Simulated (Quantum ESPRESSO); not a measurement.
Crystal: IrSe2.

```
Ir Se
1.0
     0.00000    3.23359    3.23359
     3.23359    0.00000    3.23359
     3.23359    3.23359    0.00000
Ir Se
1 2
Cartesian
  0.0000 0.0000 0.0000
  1.6168 1.6168 1.6168
  4.8504 4.8504 4.8504
```

The cell was built by a generator and needn't be a form met in nature.

| Quantity | Value |
| --- | --- |
| Program | Quantum ESPRESSO 7.5 |
| Task | relaxation of cell and atoms |
| Functional | PBE |
| Dispersion | D3 |
| Potentials or basis | GBRV 1.5 PBEsol |
| Cutoff | 612 eV |
| Density cutoff | 4898 eV |
| k mesh | 7 × 7 × 7 |
| Occupations | fermi-dirac, width 0.136 eV |
| Spin | no spin polarisation |

At the start: pressure -16.5 GPa; volume 22.54 Å³/atom.

Problem. How do energy, volume and symmetry change on relaxing?

Solution. Over 5 steps the energy falls by 226.4 meV/atom and the volume is 18.88 Å³/atom (-16.3 %); space group Fm-3m (No. 225, to 0.05 Å).

The path:
| step | energy change (eV) | largest force (eV/Å) | pressure (GPa) | volume (Å³) |
| --- | --- | --- | --- | --- |
| 1 | 0.0000 | 0.0000 | -16.49 | 67.62 |
| 2 | -0.2140 | 0.0000 | -14.61 | 65.42 |
| 3 | -0.6002 | 0.0000 | 8.91 | 53.62 |
| 4 | -0.6753 | 0.0000 | -1.77 | 57.29 |
| 5 | -0.6791 | 0.0000 | -0.14 | 56.63 |

Final structure:
```xyz
3
Lattice="4.3105 0.0000 0.0000 2.1552 3.7330 0.0000 2.1552 1.2443 3.5195" Properties=species:S:1:pos:R:3 pbc="T T T"
Ir    0.0000    0.0000    0.0000
Se    2.1552    1.2443    0.8799
Se    6.4657    3.7330    2.6396
```

The PBE+D3 cell relaxation behind this (3 atoms in its input) took 3.3 min (wall time) on one thread of Intel Xeon Platinum 8488C (Sapphire Rapids). The host was shared with other jobs, which can slow a run.
